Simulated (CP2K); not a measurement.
# doublet [SiHF3]+: levels of theory compared

We compute a comparison of 5 runs (UHF/STO-3G, AM1, PM3, PM6, GFN1-xTB) of doublet [SiHF3]+. 

The calculation is run with CP2K 2026.2.

6 further runs of the same task are left out: 5 that didn't finish, 1 set aside as unsound or not needed.

## Step 1: The system as given

The species is [SiHF3]+ (5 atoms), meant as a doublet with charge +1. SMILES of the parent species: `F[SiH](F)F`. Geometry: relaxed at PBE0-D4/def2-TZVP. That shape belongs to the parent species and isn't relaxed for this state.

Bond lengths: F1–Si2 1.573 Å, Si2–F3 1.573 Å, Si2–F4 1.573 Å, Si2–H5 1.461 Å. Angles: F1–Si2–F3 108.3°, F1–Si2–F4 108.3°, F3–Si2–F4 108.3°, F1–Si2–H5 110.7°, F3–Si2–H5 110.7°, F4–Si2–H5 110.7°.

## Step 2: The energy at UHF/STO-3G (run 1)

gas.inp

```
&FORCE_EVAL
    METHOD QS
    &DFT
        BASIS_SET_FILE_NAME ./sto_3g.basis
        POTENTIAL_FILE_NAME POTENTIAL
        CHARGE 1
        MULTIPLICITY 2
        UNRESTRICTED_KOHN_SHAM T
        &QS
            METHOD GAPW
            EPS_DEFAULT 1.0E-10
        &END QS
        &MGRID
            CUTOFF 280
            REL_CUTOFF 50
            NGRIDS 4
        &END MGRID
        &POISSON
            PERIODIC NONE
            POISSON_SOLVER MULTIPOLE
        &END POISSON
        &SCF
            SCF_GUESS ATOMIC
            EPS_SCF 1.0E-07
            MAX_SCF 100
            ADDED_MOS 10
            &DIAGONALIZATION
                ALGORITHM STANDARD
            &END DIAGONALIZATION
            &MIXING
                METHOD DIRECT_P_MIXING
                ALPHA 0.4
            &END MIXING
        &END SCF
        &XC
            &XC_FUNCTIONAL NONE
            &END XC_FUNCTIONAL
            &HF
                FRACTION 1
                &SCREENING
                    EPS_SCHWARZ 1.0E-10
                    SCREEN_ON_INITIAL_P F
                &END SCREENING
                &INTERACTION_POTENTIAL
                    POTENTIAL_TYPE COULOMB
                &END INTERACTION_POTENTIAL
                &MEMORY
                    MAX_MEMORY 1050
                &END MEMORY
            &END HF
        &END XC
        &PRINT
            &MOMENTS
                PERIODIC F
                REFERENCE COM
                MAX_MOMENT 1
            &END MOMENTS
            &MO ON
                ENERGIES T
                OCCUPATION_NUMBERS T
                NDIGITS 6
                &EACH
                    QS_SCF 0
                &END EACH
                ADD_LAST NUMERIC
            &END MO
            &LOWDIN ON
            &END LOWDIN
            &HIRSHFELD OFF
            &END HIRSHFELD
        &END PRINT
    &END DFT
    &SUBSYS
        &CELL
            ABC [angstrom] 9.1 9.5 9.3
            PERIODIC NONE
        &END CELL
        &COORD
            F      3.651750     4.658750     5.779250
            Si     4.139550     4.742650     4.286150
            F      3.501750     6.022350     3.630750
            F      3.602950     3.477650     3.520750
            H      5.598250     4.803350     4.222850
        &END COORD
        &KIND F
            BASIS_SET STO-3G
            POTENTIAL ALL
            LEBEDEV_GRID 194
            RADIAL_GRID 100
        &END KIND
        &KIND Si
            BASIS_SET STO-3G
            POTENTIAL ALL
            LEBEDEV_GRID 194
            RADIAL_GRID 100
        &END KIND
        &KIND H
            BASIS_SET STO-3G
            POTENTIAL ALL
            LEBEDEV_GRID 194
            RADIAL_GRID 100
        &END KIND
    &END SUBSYS
&END FORCE_EVAL

&GLOBAL
    PROJECT_NAME gas
    RUN_TYPE ENERGY
    PRINT_LEVEL MEDIUM
&END GLOBAL
```

On the command line:

```console
$ OMP_NUM_THREADS=1 cp2k.psmp -i gas.inp -o gas.out
```

The program printed:

```text
CP2K| version string:                                       CP2K version 2026.2
[...]
 GLOBAL| Method name                                                        CP2K
[...]
 GLOBAL| Run type                                                         ENERGY
[...]
 DFT| Spin unrestricted (spin-polarized) Kohn-Sham calculation               UKS
 DFT| Multiplicity                                                             2
[...]
 DFT| Charge                                                                   1
[...]
 QS| Method:                                                                GAPW
[...]
 QS| Density cutoff [a.u.]:                                                140.0
[...]
 QS| Relative density cutoff [a.u.]:                                        25.0
[...]
                             - Atoms:                                          5
[...]
                             - Spherical basis functions:                     25
[...]
 Number of electrons:                                                         21
[...]
     1 P_Mix/Diag. 0.40E+00    0.6     0.70976055      -571.4711139864 -5.71E+02
[...]
   100 DIIS/Diag.  0.93E-07    0.3     0.00000006      -579.9751542469 -1.02E-12
  *** SCF run converged in   100 steps ***
[...]
  Overlap energy of the core charge distribution:               0.00000023985410
  Self energy of the core charge distribution:               -440.76105025799143
  Core Hamiltonian energy:                                   -168.40029909690679
  Hartree energy:                                              93.62287406149629
  Exchange-correlation energy:                                  0.00000000000000
  Hartree-Fock Exchange energy:                               -51.14579744310613
[...]
  Ideal and single determinant S**2 :                    0.750000       0.806641
[...]
                     Mulliken Population Analysis
 #  Atom  Element  Kind  Atomic population (alpha,beta) Net charge  Spin moment
       1     F        1         4.713082     4.446817    -0.159899     0.266265
       2     Si       2         6.172500     6.497585     1.329915    -0.325084
       3     F        1         4.713468     4.445919    -0.159387     0.267549
       4     F        1         4.713357     4.446137    -0.159494     0.267219
       5     H        3         0.687593     0.163542     0.148865     0.524051
 # Total charge and spin       21.000000    20.000000     1.000000     1.000000
[...]
  Dipole moment [Debye]
    X=  0.3344299E+01 Y=  0.1402974E+00 Z= -0.1488082E+00  Total=      3.3505466
 ENERGY| Total FORCE_EVAL ( QS ) energy [hartree]           -579.975154246863440
[...]
```

Wall time 30 s (1 thread of Arm Neoverse V1, shared host); peak memory 0.46 GiB.

## Step 3: The energy at AM1 (run 2)

job.inp

```
&GLOBAL
   PROJECT job
   RUN_TYPE ENERGY
   PRINT_LEVEL MEDIUM
&END GLOBAL
&FORCE_EVAL
   METHOD QUICKSTEP
   &DFT
      CHARGE 1
      MULTIPLICITY 2
      UKS T
      # Quickstep
      &QS
         METHOD AM1
         EPS_DEFAULT 1.0E-10
         &SE
            &COULOMB
               CUTOFF [angstrom] 50
               RC_RANGE [angstrom] 0
            &END COULOMB
            &EXCHANGE
               CUTOFF [angstrom] 50
               RC_RANGE [angstrom] 0
            &END EXCHANGE
         &END SE
      &END QS
      # isolated system
      &POISSON
         PERIODIC NONE
         POISSON_SOLVER ANALYTIC
      &END POISSON
      # self-consistent field
      &SCF
         SCF_GUESS ATOMIC
         EPS_SCF 1.0E-06
         MAX_SCF 80
         ADDED_MOS 8
         &DIAGONALIZATION
            ALGORITHM STANDARD
         &END DIAGONALIZATION
         &MIXING
            METHOD DIRECT_P_MIXING
            ALPHA 0.4
         &END MIXING
      &END SCF
      # extra output
      &PRINT
         &MOMENTS
            PERIODIC F
            REFERENCE COM
            MAX_MOMENT 1
         &END MOMENTS
         &MO ON
            ENERGIES T
            OCCUPATION_NUMBERS T
            NDIGITS 6
            &EACH
               QS_SCF 0
            &END EACH
            ADD_LAST NUMERIC
         &END MO
         &HIRSHFELD OFF
         &END HIRSHFELD
      &END PRINT
   &END DFT
   &SUBSYS
      &CELL
         ABC [angstrom] 14.1 14.5 14.3
         PERIODIC NONE
      &END CELL
      &COORD
         F     -0.447100    -0.082200     1.491300
         Si     0.040700     0.001700    -0.001800
         F     -0.597100     1.281400    -0.657200
         F     -0.495900    -1.263300    -0.767200
         H      1.499400     0.062400    -0.065100
      &END COORD
      &TOPOLOGY
         &CENTER_COORDINATES
         &END CENTER_COORDINATES
      &END TOPOLOGY
   &END SUBSYS
&END FORCE_EVAL
```

On the command line:

```console
$ OMP_NUM_THREADS=1 cp2k.psmp -i job.inp > job.out 2>&1
```

The program printed:

```text
CP2K| version string:                                       CP2K version 2026.2
[...]
 GLOBAL| Method name                                                        CP2K
[...]
 GLOBAL| Run type                                                         ENERGY
[...]
 *** WARNING in qs_environment.F:2191 :: More ADDED_MOs requested for beta ***
 *** spin than available.                                                  ***
 *** WARNING in qs_environment.F:2210 :: More added MOs requested than     ***
 *** available. The full set of unoccupied MOs will be used. Use           ***
 *** 'ADDED_MOS -1' to always use all available MOs and to get rid of this ***
[...]
                             - Atoms:                                          5
[...]
                             - Spherical basis functions:                     17
[...]
 Number of electrons:                                                         13
[...]
     1 P_Mix/Diag. 0.40E+00    0.0     0.45239920       -52.9926075522 -5.30E+01
[...]
    18 DIIS/Diag.  0.21E-06    0.0     0.00000025       -56.8494018086 -1.38E-11
  *** SCF run converged in    18 steps ***
  Core-core repulsion energy [eV]:                           1572.22380636565003
  Core Hamiltonian energy [eV]:                             -2619.29762590034306
  Two-electron integral energy [eV]:                         -999.75415018884064
  Electronic energy [eV]:                                   -3119.17470099476350
  Total energy [eV]:                                        -1546.95089462911346
  Atomic reference energy [eV]:                              1546.68695285872559
  Heat of formation [kcal/mol]:                                -6.08664230310745
[...]
 SE_DIPOLE| Moment [Debye]         -5.18504576      -0.21581910       0.22554042
 SE_DIPOLE| Derivative [a.u.]       0.00000000       0.00000000       0.00000000
 ENERGY| Total FORCE_EVAL ( QS ) energy [hartree]            -56.849401808588723
[...]
```

It took 0.28 s on 1 thread of Arm Neoverse V1, shared host.

Runs 3 to 4 aren't shown in full; the table further down has their settings and results.

## Step 4: The energy at GFN1-xTB (run 5)

molecule.pdb

```
HETATM    1 F    MOL A   1      -0.447  -0.082   1.491  1.00  0.00           F
HETATM    2 Si   MOL A   1       0.041   0.002  -0.002  1.00  0.00          SI
HETATM    3 F    MOL A   1      -0.597   1.281  -0.657  1.00  0.00           F
HETATM    4 F    MOL A   1      -0.496  -1.263  -0.767  1.00  0.00           F
HETATM    5 H    MOL A   1       1.499   0.062  -0.065  1.00  0.00           H
END
```

run.inp

```
&FORCE_EVAL
   METHOD QS
   &DFT
      CHARGE 1
      MULTIPLICITY 2
      LSD T
      &QS
         METHOD XTB
         EPS_DEFAULT 1.0E-10
         &XTB
            GFN_TYPE 1
            CHECK_ATOMIC_CHARGES F
         &END XTB
      &END QS
      &POISSON
         PERIODIC NONE
         POISSON_SOLVER ANALYTIC
      &END POISSON
      &SCF
         SCF_GUESS ATOMIC
         EPS_SCF 1.0E-06
         MAX_SCF 150
         &DIAGONALIZATION
            ALGORITHM STANDARD
         &END DIAGONALIZATION
         &MIXING
            METHOD BROYDEN_MIXING
            ALPHA 0.4
            NBUFFER 8
         &END MIXING
      &END SCF
      &PRINT
         &MOMENTS
            PERIODIC F
            REFERENCE COM
            MAX_MOMENT 1
         &END MOMENTS
         &MO ON
            ENERGIES T
            OCCUPATION_NUMBERS T
            NDIGITS 6
            &EACH
               QS_SCF 0
            &END EACH
            ADD_LAST NUMERIC
         &END MO
         &HIRSHFELD OFF
         &END HIRSHFELD
      &END PRINT
   &END DFT
   &SUBSYS
      &CELL
         ABC 14.1 14.5 14.3
         PERIODIC NONE
      &END CELL
      &TOPOLOGY
         COORD_FILE_NAME molecule.pdb
         COORD_FILE_FORMAT PDB
         CONN_FILE_FORMAT OFF
         &CENTER_COORDINATES
         &END CENTER_COORDINATES
      &END TOPOLOGY
   &END SUBSYS
&END FORCE_EVAL

&GLOBAL
   PROJECT run
   RUN_TYPE ENERGY
   PRINT_LEVEL MEDIUM
&END GLOBAL
```

On the command line:

```console
$ OMP_NUM_THREADS=1 cp2k.psmp -i run.inp > run.out 2>&1
```

The program printed:

```text
CP2K| version string:                                       CP2K version 2026.2
[...]
 GLOBAL| Method name                                                        CP2K
[...]
 GLOBAL| Run type                                                         ENERGY
[...]
                             - Atoms:                                          5
[...]
                             - Spherical basis functions:                     23
[...]
 Number of electrons:                                                         13
[...]
     1 NoMix/Diag. 0.40E+00    0.0     0.92304153       -17.0059061461 -1.70E+01
[...]
   116 Broy./Diag. 0.40E+00    0.0     0.00000083       -17.4135984021 -8.36E-07
  *** SCF run converged in   116 steps ***
[...]
 TB_DIPOLE| Moment [Debye]          4.69075292       0.19564683      -0.20463638
 TB_DIPOLE| Derivative [a.u.]       0.00000000       0.00000000       0.00000000
[...]
 ENERGY| Total FORCE_EVAL ( QS ) energy [hartree]            -17.413598402133051
[...]
```

Wall time 0.48 s (1 thread of Arm Neoverse V1, shared host).

## Step 5: All runs side by side

```
run       level  scheme  SCF convergence threshold  energy (Eh)  HOMO energy (eV)  LUMO energy (eV)  wall time
  1  UHF/STO-3G    GAPW                      1e-07  -579.975154            -18.34             -9.90       30 s
  2         AM1       –                      1e-06   -56.849402            -20.69            -11.53     0.28 s
  3         PM3       –                      1e-06   -51.596159                 –                 –        1 s
  4         PM6       –                      1e-07   -54.887116            -20.70            -11.98     0.28 s
  5    GFN1-xTB       –                      1e-06   -17.413598            -21.30                 –     0.48 s
```

## Step 6: Outcome

| quantity | value |
| --- | --- |
| run 5: total energy | -17.41360 Eh |
| run 5: HOMO energy (highest over α and β) | -21.30 eV |
| run 5: dispersion energy | -2.17 kJ/mol |

In words: In run 1 the basis is minimal, so the values are rough. Force-field and semi-empirical energies have zeros of their own, so their totals don't compare. All runs together took 32 s, the longest 30 s.
